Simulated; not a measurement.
# C2H8F2N2Si: molecular dynamics

The plan is to follow the molecule's vibrations and see whether its bonds hold. The start is relaxed first. Runs: 217 steps of 0.5 fs at constant energy, with velocities drawn for 700 K; 40 steps of 2 fs under a Nosé-Hoover thermostat at 2000 K. SMILES of the start: CN(C)[Si](N)(F)F.

Method: RKS PBE-D4/STO-3G.

### Step 1. The structure to begin with

Bond lengths: Si1–N2 1.820 Å, N2–H3 1.060 Å, N2–H4 1.060 Å, Si1–F5 1.590 Å, Si1–N6 1.819 Å, N6–C7 1.470 Å, C7–H8 1.110 Å, C7–H9 1.110 Å, C7–H10 1.110 Å, N6–C11 1.470 Å, C11–H12 1.110 Å, C11–H13 1.110 Å, C11–H14 1.110 Å, Si1–F15 1.589 Å. Angles (14 of 24 angles, heavy atoms first): N2–Si1–F5 109.5°, N2–Si1–N6 109.5°, N2–Si1–F15 109.5°, F5–Si1–N6 109.5°, F5–Si1–F15 109.5°, N6–Si1–F15 109.5°, Si1–N6–C7 120.0°, Si1–N6–C11 120.0°, C7–N6–C11 120.0°, Si1–N2–H3 120.0°, Si1–N2–H4 120.0°, N6–C7–H8 109.5°, N6–C7–H9 109.5°, N6–C7–H10 109.5°.

As a file:

```xyz
15

Si    0.0000    0.0000    0.0000
N     0.0000    0.0000    1.8200
H    -0.8770   -0.2713    2.3500
H     0.8770    0.2713    2.3500
F     1.4994    0.0000   -0.5295
N    -0.8572    1.4851   -0.6061
C    -2.2719    1.4087   -0.9981
H    -2.8245    0.7784   -0.2704
H    -2.7088    2.4290   -1.0098
H    -2.3521    0.9607   -2.0106
C    -0.1354    2.7620   -0.7039
H    -0.2436    3.1711   -1.7300
H    -0.5567    3.4827    0.0276
H     0.9399    2.5975   -0.4831
F    -0.7489   -1.2974   -0.5295
```

### Step 2. Relaxing the start

Contents of input.yaml:

```yaml
crystal:
  periodic: [false, false, false]
  atoms:
    - { symbol: Si, position_ang: [0.0, 0.0, 0.0] }
    - { symbol: "N", position_ang: [0.0, 0.0, 1.82] }
    - { symbol: H, position_ang: [-0.877, -0.2713, 2.35] }
    - { symbol: H, position_ang: [0.877, 0.2713, 2.35] }
    - { symbol: F, position_ang: [1.4994, 0.0, -0.5295] }
    - { symbol: "N", position_ang: [-0.8572, 1.4851, -0.6061] }
    - { symbol: C, position_ang: [-2.2719, 1.4087, -0.9981] }
    - { symbol: H, position_ang: [-2.8245, 0.7784, -0.2704] }
    - { symbol: H, position_ang: [-2.7088, 2.429, -1.0098] }
    - { symbol: H, position_ang: [-2.3521, 0.9607, -2.0106] }
    - { symbol: C, position_ang: [-0.1354, 2.762, -0.7039] }
    - { symbol: H, position_ang: [-0.2436, 3.1711, -1.73] }
    - { symbol: H, position_ang: [-0.5567, 3.4827, 0.0276] }
    - { symbol: H, position_ang: [0.9399, 2.5975, -0.4831] }
    - { symbol: F, position_ang: [-0.7489, -1.2974, -0.5295] }
basis:
  gaussian: { orbitals: STO-3G }
hamiltonian:
  xc: pbe
  dispersion: d4
relax:
  f_tol: 0.02
  max_steps: 40
```

Run with:

```
$ dft run input.yaml --threads 1 --pin off --max-ram 2048MiB --backend cpu --events-out ev --progress --plain --runs-dir out
```

Standard output, cut to the lines that bear on the results:

```text
Warning: RAYON_NUM_THREADS=1 ignored (pool sized by the plan → 1); use --threads N
[...]
Functional definition: PBE
[...]
699 factors; integrals over basis functions are off by at most 1.1e-5 eV
[...]
mean field -18245.11628273 eV, -670.4956564064 hartree, gradient 6.4e-5 eV, S^2 0.000000; 0 other end points of the search recorded, 0 dependent functions left out
[...]
reference -18245.11631009 eV, -670.4956574118 hartree; 33, 33 occupied and 14, 14 virtual orbitals, 699 factors
relax step   1: F+E_penalty+E_count = -18245.46421780 eV  Δ(F+E_penalty+E_count) = +0.000e0 eV  max|allowed force component| = 3.154e0 eV/Å  Δτ_max = 0.0000 Å  (23 SCF iters, accepted)
[...]
relax step   4: F+E_penalty+E_count = -18246.00720669 eV  Δ(F+E_penalty+E_count) = -2.563e-2 eV  max|allowed force component| = 3.225e-1 eV/Å  Δτ_max = 0.0930 Å  (25 SCF iters, accepted)
[...]
relax step   7: F+E_penalty+E_count = -18246.09734858 eV  Δ(F+E_penalty+E_count) = -3.190e-2 eV  max|allowed force component| = 4.250e-1 eV/Å  Δτ_max = 0.1085 Å  (25 SCF iters, accepted)
[...]
relax step  10: F+E_penalty+E_count = -18246.16405181 eV  Δ(F+E_penalty+E_count) = -9.509e-3 eV  max|allowed force component| = 2.818e-1 eV/Å  Δτ_max = 0.1783 Å  (25 SCF iters, accepted)
[...]
relax step  12: F+E_penalty+E_count = -18246.17813022 eV  Δ(F+E_penalty+E_count) = -6.720e-3 eV  max|allowed force component| = 6.576e-2 eV/Å  Δτ_max = 0.1052 Å  (24 SCF iters, accepted)
[...]
relax step  13: F+E_penalty+E_count = -18246.18097826 eV  Δ(F+E_penalty+E_count) = -2.848e-3 eV  max|allowed force component| = 4.507e-1 eV/Å  Δτ_max = 0.1952 Å  (24 SCF iters, accepted)
[...]
703 factors; integrals over basis functions are off by at most 1.9e-5 eV
mean field -18245.84018786 eV, -670.5222594291 hartree, gradient 2.3e-5 eV, S^2 0.000000; 0 other end points of the search recorded, 0 dependent functions left out
[...]
reference -18245.84021363 eV, -670.5222603762 hartree; 33, 33 occupied and 14, 14 virtual orbitals, 703 factors
```

### Step 3. More of the same log: start relaxed

Output, continued:

```text
relax step  14: F+E_penalty+E_count = -18246.18907496 eV  Δ(F+E_penalty+E_count) = -8.097e-3 eV  max|allowed force component| = 1.562e-1 eV/Å  Δτ_max = 0.0149 Å  (25 SCF iters, accepted)
these checks for a lower state are left out or cut short: starts, cluster_reference, orbital_swaps, neighbouring_geometries, increment
703 factors; integrals over basis functions are off by at most 2.2e-5 eV
mean field -18245.84778936 eV, -670.5225387791 hartree, gradient 1.5e-5 eV, S^2 0.000000; 0 other end points of the search recorded, 0 dependent functions left out
the calculation of the forces begins
reference -18245.84781489 eV, -670.5225397175 hartree; 33, 33 occupied and 14, 14 virtual orbitals, 703 factors
relax step  15: F+E_penalty+E_count = -18246.19756088 eV  Δ(F+E_penalty+E_count) = -8.486e-3 eV  max|allowed force component| = 1.727e-1 eV/Å  Δτ_max = 0.1011 Å  (25 SCF iters, accepted)
these checks for a lower state are left out or cut short: starts, cluster_reference, orbital_swaps, neighbouring_geometries, increment
703 factors; integrals over basis functions are off by at most 3.1e-5 eV
mean field -18245.85675868 eV, -670.5228683955 hartree, gradient 2.2e-5 eV, S^2 0.000000; 0 other end points of the search recorded, 0 dependent functions left out
the calculation of the forces begins
reference -18245.85678431 eV, -670.5228693374 hartree; 33, 33 occupied and 14, 14 virtual orbitals, 703 factors
relax step  16: F+E_penalty+E_count = -18246.20749732 eV  Δ(F+E_penalty+E_count) = -9.936e-3 eV  max|allowed force component| = 3.572e-1 eV/Å  Δτ_max = 0.1951 Å  (24 SCF iters, accepted)
these checks for a lower state are left out or cut short: starts, cluster_reference, orbital_swaps, neighbouring_geometries, increment
703 factors; integrals over basis functions are off by at most 3.2e-5 eV
mean field evaluation 128: about -18245.8686 eV, gradient 8.5e-6 eV
mean field -18245.86855179 eV, -670.5233017843 hartree, gradient 8.5e-6 eV, S^2 0.000000; 0 other end points of the search recorded, 0 dependent functions left out
the calculation of the forces begins
reference -18245.86857742 eV, -670.5233027264 hartree; 33, 33 occupied and 14, 14 virtual orbitals, 703 factors
relax step  17: F+E_penalty+E_count = -18246.21958346 eV  Δ(F+E_penalty+E_count) = -1.209e-2 eV  max|allowed force component| = 1.495e-1 eV/Å  Δτ_max = 0.0496 Å  (26 SCF iters, accepted)
these checks for a lower state are left out or cut short: starts, cluster_reference, orbital_swaps, neighbouring_geometries, increment
703 factors; integrals over basis functions are off by at most 2.2e-5 eV
mean field -18245.87228454 eV, -670.5234389604 hartree, gradient 9.2e-6 eV, S^2 0.000000; 0 other end points of the search recorded, 0 dependent functions left out
the calculation of the forces begins
reference -18245.87231008 eV, -670.5234398991 hartree; 33, 33 occupied and 14, 14 virtual orbitals, 703 factors
relax step  18: F+E_penalty+E_count = -18246.22401190 eV  Δ(F+E_penalty+E_count) = -4.428e-3 eV  max|allowed force component| = 8.804e-2 eV/Å  Δτ_max = 0.0685 Å  (26 SCF iters, accepted)
these checks for a lower state are left out or cut short: starts, cluster_reference, orbital_swaps, neighbouring_geometries, increment
703 factors; integrals over basis functions are off by at most 2.4e-5 eV
mean field -18245.87591551 eV, -670.5235723960 hartree, gradient 9.6e-6 eV, S^2 0.000000; 0 other end points of the search recorded, 0 dependent functions left out
the calculation of the forces begins
reference -18245.87594103 eV, -670.5235733340 hartree; 33, 33 occupied and 14, 14 virtual orbitals, 703 factors
relax step  19: F+E_penalty+E_count = -18246.22823314 eV  Δ(F+E_penalty+E_count) = -4.221e-3 eV  max|allowed force component| = 9.467e-2 eV/Å  Δτ_max = 0.0864 Å  (25 SCF iters, accepted)
these checks for a lower state are left out or cut short: starts, cluster_reference, orbital_swaps, neighbouring_geometries, increment
703 factors; integrals over basis functions are off by at most 2.5e-5 eV
mean field -18245.87698148 eV, -670.5236115697 hartree, gradient 9.8e-6 eV, S^2 0.000000; 0 other end points of the search recorded, 0 dependent functions left out
the calculation of the forces begins
reference -18245.87700700 eV, -670.5236125075 hartree; 33, 33 occupied and 14, 14 virtual orbitals, 703 factors
relax step  20: F+E_penalty+E_count = -18246.22971015 eV  Δ(F+E_penalty+E_count) = -1.477e-3 eV  max|allowed force component| = 1.147e-1 eV/Å  Δτ_max = 0.0735 Å  (26 SCF iters, accepted)
these checks for a lower state are left out or cut short: starts, cluster_reference, orbital_swaps, neighbouring_geometries, increment
702 factors; integrals over basis functions are off by at most 3.5e-5 eV
mean field -18245.87767541 eV, -670.5236370713 hartree, gradient 9.0e-6 eV, S^2 0.000000; 0 other end points of the search recorded, 0 dependent functions left out
the calculation of the forces begins
reference -18245.87770095 eV, -670.5236380098 hartree; 33, 33 occupied and 14, 14 virtual orbitals, 702 factors
relax step  21: F+E_penalty+E_count = -18246.23043485 eV  Δ(F+E_penalty+E_count) = -7.247e-4 eV  max|allowed force component| = 7.582e-2 eV/Å  Δτ_max = 0.0241 Å  (26 SCF iters, accepted)
these checks for a lower state are left out or cut short: starts, cluster_reference, orbital_swaps, neighbouring_geometries, increment
702 factors; integrals over basis functions are off by at most 3.4e-5 eV
mean field evaluation 160: about -18245.8782 eV, gradient 1.2e-4 eV
mean field -18245.87817627 eV, -670.5236554774 hartree, gradient 9.0e-6 eV, S^2 0.000000; 0 other end points of the search recorded, 0 dependent functions left out
the calculation of the forces begins
reference -18245.87820184 eV, -670.5236564171 hartree; 33, 33 occupied and 14, 14 virtual orbitals, 702 factors
relax step  22: F+E_penalty+E_count = -18246.23102374 eV  Δ(F+E_penalty+E_count) = -5.889e-4 eV  max|allowed force component| = 2.981e-2 eV/Å  Δτ_max = 0.0360 Å  (27 SCF iters, accepted)
these checks for a lower state are left out or cut short: starts, cluster_reference, orbital_swaps, neighbouring_geometries, increment
702 factors; integrals over basis functions are off by at most 3.3e-5 eV
mean field -18245.87825589 eV, -670.5236584035 hartree, gradient 8.9e-6 eV, S^2 0.000000; 0 other end points of the search recorded, 0 dependent functions left out
the calculation of the forces begins
reference -18245.87828147 eV, -670.5236593436 hartree; 33, 33 occupied and 14, 14 virtual orbitals, 702 factors
relax step  23: F+E_penalty+E_count = -18246.23119095 eV  Δ(F+E_penalty+E_count) = -1.672e-4 eV  max|allowed force component| = 2.283e-2 eV/Å  Δτ_max = 0.0303 Å  (26 SCF iters, accepted)
these checks for a lower state are left out or cut short: starts, cluster_reference, orbital_swaps, neighbouring_geometries, increment
702 factors; integrals over basis functions are off by at most 3.3e-5 eV
mean field -18245.87839238 eV, -670.5236634192 hartree, gradient 2.4e-5 eV, S^2 0.000000; 0 other end points of the search recorded, 0 dependent functions left out
the calculation of the forces begins
reference -18245.87841797 eV, -670.5236643597 hartree; 33, 33 occupied and 14, 14 virtual orbitals, 702 factors
relax step  24: F+E_penalty+E_count = -18246.23126872 eV  Δ(F+E_penalty+E_count) = -7.776e-5 eV  max|allowed force component| = 1.311e-2 eV/Å  Δτ_max = 0.0084 Å  (21 SCF iters, accepted)
702 factors; integrals over basis functions are off by at most 3.3e-5 eV
mean field evaluation 192: about -18245.8784 eV, gradient 1.5e-4 eV
mean field -18245.87839238 eV, -670.5236634192 hartree, gradient 2.4e-5 eV, S^2 0.000000; 1 other end points of the search recorded, 0 dependent functions left out
the calculation of the forces begins
reference -18245.87841797 eV, -670.5236643597 hartree; 33, 33 occupied and 14, 14 virtual orbitals, 702 factors
Total energy: -18246.23129431 eV, -670.5366323260 hartree
Atom 0 at    -0.272534    -0.075221     0.144746 Å, force     0.001449     0.009562     0.013110 eV/Å
Atom 1 at     0.439574    -0.009550     1.776512 Å, force    -0.005686     0.001715    -0.007064 eV/Å
Atom 2 at     0.096019     0.861966     2.270707 Å, force    -0.001948    -0.000315    -0.001169 eV/Å
Atom 3 at     1.486081     0.140125     1.703460 Å, force     0.001188    -0.002523    -0.001707 eV/Å
Atom 4 at     0.920372    -0.472695    -0.920754 Å, force     0.005739     0.000315    -0.003790 eV/Å
Atom 5 at    -1.165269     1.432094    -0.187395 Å, force     0.003296    -0.002709     0.001865 eV/Å
Atom 6 at    -2.177362     1.359332    -1.289745 Å, force     0.006330     0.001713    -0.000033 eV/Å
Atom 7 at    -2.705892     0.385005    -1.218631 Å, force    -0.000535     0.001064     0.001733 eV/Å
Atom 8 at    -2.925470     2.175504    -1.178514 Å, force    -0.000958    -0.001565     0.002712 eV/Å
Atom 9 at    -1.740529     1.446444    -2.316505 Å, force    -0.000361    -0.000202    -0.000779 eV/Å
Atom 10 at    -0.361465     2.691042    -0.280658 Å, force    -0.003124    -0.000297    -0.002952 eV/Å
Atom 11 at     0.194822     2.810248    -1.245202 Å, force    -0.001165     0.001233     0.001868 eV/Å
Atom 12 at    -1.027897     3.575949    -0.174993 Å, force     0.000821    -0.000143    -0.002232 eV/Å
Atom 13 at     0.379265     2.719341     0.546422 Å, force    -0.000341    -0.002879    -0.000950 eV/Å
Atom 14 at    -1.399516    -1.261784     0.047150 Å, force    -0.004704    -0.004968    -0.000611 eV/Å
Dipole moment:     0.183286     0.339320    -0.146072 e Å
```

It took 99 s on 1 thread of Intel Xeon Platinum 8375C at 2.90GHz (Ice Lake), shared host; peak memory 0.17 GiB.

Step by step:

| step | energy from step 1 (eV) | largest force component (eV/Å) |
| --- | --- | --- |
| 1 | 0.0000 | 3.1542 |
| 2 | -0.4030 | 1.6688 |
| 3 | -0.5174 | 0.2824 |
| 4 | -0.5430 | 0.3225 |
| 5 | -0.5741 | 0.5510 |
| 6 | -0.6012 | 0.5551 |
| 7 | -0.6331 | 0.4250 |
| 8 | -0.6632 | 1.3817 |
| 9 | -0.6903 | 0.3899 |
| 10 | -0.6998 | 0.2818 |
| 11 | -0.7072 | 0.0897 |
| 12 | -0.7139 | 0.0658 |
| 13 | -0.7168 | 0.4507 |
| 14 | -0.7249 | 0.1562 |
| 15 | -0.7333 | 0.1727 |
| 16 | -0.7433 | 0.3572 |
| 17 | -0.7554 | 0.1495 |
| 18 | -0.7598 | 0.0880 |
| 19 | -0.7640 | 0.0947 |
| 20 | -0.7655 | 0.1147 |
| 21 | -0.7662 | 0.0758 |
| 22 | -0.7668 | 0.0298 |
| 23 | -0.7670 | 0.0228 |
| 24 | -0.7671 | 0.0131 |

Step 1 is the start.

After: Bond lengths: Si1–N2 1.782 Å, N2–H3 1.059 Å, N2–H4 1.060 Å, Si1–F5 1.648 Å, Si1–N6 1.783 Å, N6–C7 1.498 Å, C7–H8 1.111 Å, C7–H9 1.113 Å, C7–H10 1.119 Å, N6–C11 1.497 Å, C11–H12 1.120 Å, C11–H13 1.113 Å, C11–H14 1.111 Å, Si1–F15 1.639 Å. Angles (14 of 24 angles, heavy atoms first): N2–Si1–F5 108.2°, N2–Si1–N6 109.9°, N2–Si1–F15 110.9°, F5–Si1–N6 116.5°, F5–Si1–F15 106.5°, N6–Si1–F15 104.9°, Si1–N6–C7 115.7°, Si1–N6–C11 117.0°, C7–N6–C11 111.0°, Si1–N2–H3 109.1°, Si1–N2–H4 109.7°, N6–C7–H8 108.5°, N6–C7–H9 110.2°, N6–C7–H10 114.1°.

### Step 4. Run 1

217 steps of 0.5 fs at constant energy, with velocities drawn for 700 K, from the relaxed start.

Contents of input.yaml:

```yaml
crystal:
  periodic: [false, false, false]
  atoms:
    - { symbol: Si, position_ang: [-0.272534, -0.075221, 0.144746] }
    - { symbol: "N", position_ang: [0.439574, -0.00955, 1.776512] }
    - { symbol: H, position_ang: [0.096019, 0.861966, 2.270707] }
    - { symbol: H, position_ang: [1.486081, 0.140125, 1.70346] }
    - { symbol: F, position_ang: [0.920372, -0.472695, -0.920754] }
    - { symbol: "N", position_ang: [-1.165269, 1.432094, -0.187395] }
    - { symbol: C, position_ang: [-2.177362, 1.359332, -1.289745] }
    - { symbol: H, position_ang: [-2.705892, 0.385005, -1.218631] }
    - { symbol: H, position_ang: [-2.92547, 2.175504, -1.178514] }
    - { symbol: H, position_ang: [-1.740529, 1.446444, -2.316505] }
    - { symbol: C, position_ang: [-0.361465, 2.691042, -0.280658] }
    - { symbol: H, position_ang: [0.194822, 2.810248, -1.245202] }
    - { symbol: H, position_ang: [-1.027897, 3.575949, -0.174993] }
    - { symbol: H, position_ang: [0.379265, 2.719341, 0.546422] }
    - { symbol: F, position_ang: [-1.399516, -1.261784, 0.04715] }
basis:
  gaussian: { orbitals: STO-3G }
hamiltonian:
  xc: pbe
  dispersion: d4
md:
  timestep: 0.5
  n_steps: 217
  ensemble: nve
  temperature: 700.0
  initial_velocities: maxwell_boltzmann
  seed: 594037
```

Run with:

```
$ dft run input.yaml --threads 1 --pin off --max-ram 2048MiB --backend cpu --events-out ev --progress --plain --runs-dir out
```

Standard output, cut to the lines that bear on the results:

```text
Warning: RAYON_NUM_THREADS=1 ignored (pool sized by the plan → 1); use --threads N
[...]
[... 1 set-up line as earlier in the session ...]
[...]
695 factors; integrals over basis functions are off by at most 1.3e-5 eV
[...]
mean field -18245.87838284 eV, -670.5236630689 hartree, gradient 3.2e-5 eV, S^2 0.000000; 0 other end points of the search recorded, 0 dependent functions left out
[...]
reference -18245.87840906 eV, -670.5236640323 hartree; 33, 33 occupied and 14, 14 virtual orbitals, 695 factors
md step     0: t =     0.00 fs  T =   700.0 K  F+E_penalty+E_count = -18246.23125917 eV  E_kin = 1.176266 eV  conserved = -18245.05499318 eV  (24 SCF iters)
[...]
md step    16: t =     8.00 fs  T =   231.7 K  F+E_penalty+E_count = -18245.43963728 eV  E_kin = 0.389265 eV  conserved = -18245.05037270 eV  (28 SCF iters, 3 dispersion substeps)
[...]
md step    32: t =    16.00 fs  T =   416.1 K  F+E_penalty+E_count = -18245.75104407 eV  E_kin = 0.699179 eV  conserved = -18245.05186526 eV  (28 SCF iters, 3 dispersion substeps)
[...]
md step    48: t =    24.00 fs  T =   275.6 K  F+E_penalty+E_count = -18245.51618994 eV  E_kin = 0.463134 eV  conserved = -18245.05305553 eV  (28 SCF iters, 3 dispersion substeps)
[...]
md step    63: t =    31.50 fs  T =   355.0 K  F+E_penalty+E_count = -18245.64819033 eV  E_kin = 0.596572 eV  conserved = -18245.05161824 eV  (26 SCF iters, 3 dispersion substeps)
md step    64: t =    32.00 fs  T =   341.5 K  F+E_penalty+E_count = -18245.62485534 eV  E_kin = 0.573921 eV  conserved = -18245.05093408 eV  (26 SCF iters, 3 dispersion substeps)
```

### Step 5. More of the same log: dynamics from the start

The log, continued, cut to the lines that bear on the results:

```text
md step    65: t =    32.50 fs  T =   338.9 K  F+E_penalty+E_count = -18245.62058601 eV  E_kin = 0.569482 eV  conserved = -18245.05110397 eV  (26 SCF iters, 3 dispersion substeps)
[...]
md step    86: t =    43.00 fs  T =   347.2 K  F+E_penalty+E_count = -18245.63562085 eV  E_kin = 0.583452 eV  conserved = -18245.05216847 eV  (27 SCF iters, 3 dispersion substeps)
[...]
md step   107: t =    53.50 fs  T =   404.4 K  F+E_penalty+E_count = -18245.73320104 eV  E_kin = 0.679587 eV  conserved = -18245.05361398 eV  (27 SCF iters, 3 dispersion substeps)
[...]
md step   128: t =    64.00 fs  T =   270.2 K  F+E_penalty+E_count = -18245.50732496 eV  E_kin = 0.453972 eV  conserved = -18245.05335296 eV  (27 SCF iters, 3 dispersion substeps)
[...]
md step   149: t =    74.50 fs  T =   446.5 K  F+E_penalty+E_count = -18245.80359864 eV  E_kin = 0.750234 eV  conserved = -18245.05336479 eV  (27 SCF iters, 3 dispersion substeps)
md step   150: t =    75.00 fs  T =   415.2 K  F+E_penalty+E_count = -18245.75027688 eV  E_kin = 0.697751 eV  conserved = -18245.05252544 eV  (28 SCF iters, 3 dispersion substeps)
md step   151: t =    75.50 fs  T =   379.0 K  F+E_penalty+E_count = -18245.68853513 eV  E_kin = 0.636788 eV  conserved = -18245.05174676 eV  (28 SCF iters, 3 dispersion substeps)
```

### Step 6. The log goes on: dynamics from the start

Output, continued, cut to the lines that bear on the results:

```text
md step   152: t =    76.00 fs  T =   344.6 K  F+E_penalty+E_count = -18245.63026845 eV  E_kin = 0.579028 eV  conserved = -18245.05124026 eV  (26 SCF iters, 3 dispersion substeps)
[...]
md step   168: t =    84.00 fs  T =   399.1 K  F+E_penalty+E_count = -18245.72394035 eV  E_kin = 0.670679 eV  conserved = -18245.05326160 eV  (28 SCF iters, 3 dispersion substeps)
[...]
md step   184: t =    92.00 fs  T =   315.6 K  F+E_penalty+E_count = -18245.58110374 eV  E_kin = 0.530250 eV  conserved = -18245.05085372 eV  (26 SCF iters, 3 dispersion substeps)
[...]
md step   200: t =   100.00 fs  T =   393.3 K  F+E_penalty+E_count = -18245.71389736 eV  E_kin = 0.660921 eV  conserved = -18245.05297680 eV  (28 SCF iters, 3 dispersion substeps)
[...]
Atom 5 at    -1.270962     1.452975    -0.052133 Å, force     1.561739     0.746874    -1.875956 eV/Å
Atom 6 at    -2.001391     1.347664    -1.431249 Å, force    -0.916483     0.651018     1.769520 eV/Å
Atom 7 at    -2.664167     0.473961    -1.346880 Å, force     0.142084    -0.643504    -0.629962 eV/Å
Atom 8 at    -2.678920     2.196300    -1.290616 Å, force    -0.575616     0.647438    -0.884774 eV/Å
Atom 9 at    -1.469514     1.478145    -2.419860 Å, force     0.107045    -0.538321     0.782937 eV/Å
Atom 10 at    -0.319261     2.677303    -0.333947 Å, force    -1.690866     1.099742     1.160386 eV/Å
Atom 11 at     0.026601     2.732088    -1.388697 Å, force     0.462299    -0.259774     0.097889 eV/Å
Atom 12 at    -1.004159     3.600235    -0.204911 Å, force     1.030999    -1.000200    -0.081158 eV/Å
Atom 13 at     0.529681     2.787155     0.400645 Å, force    -0.465021    -0.314766    -0.490746 eV/Å
Atom 14 at    -1.409951    -1.336095     0.051415 Å, force     0.680671     0.836509     0.426544 eV/Å
Dipole moment:    -0.123170     0.304403    -0.013084 e Å
```

It took 16 min on 1 thread of Intel Xeon Platinum 8375C at 2.90GHz (Ice Lake), shared host; peak memory 0.12 GiB.

[end of part 1 of 2]
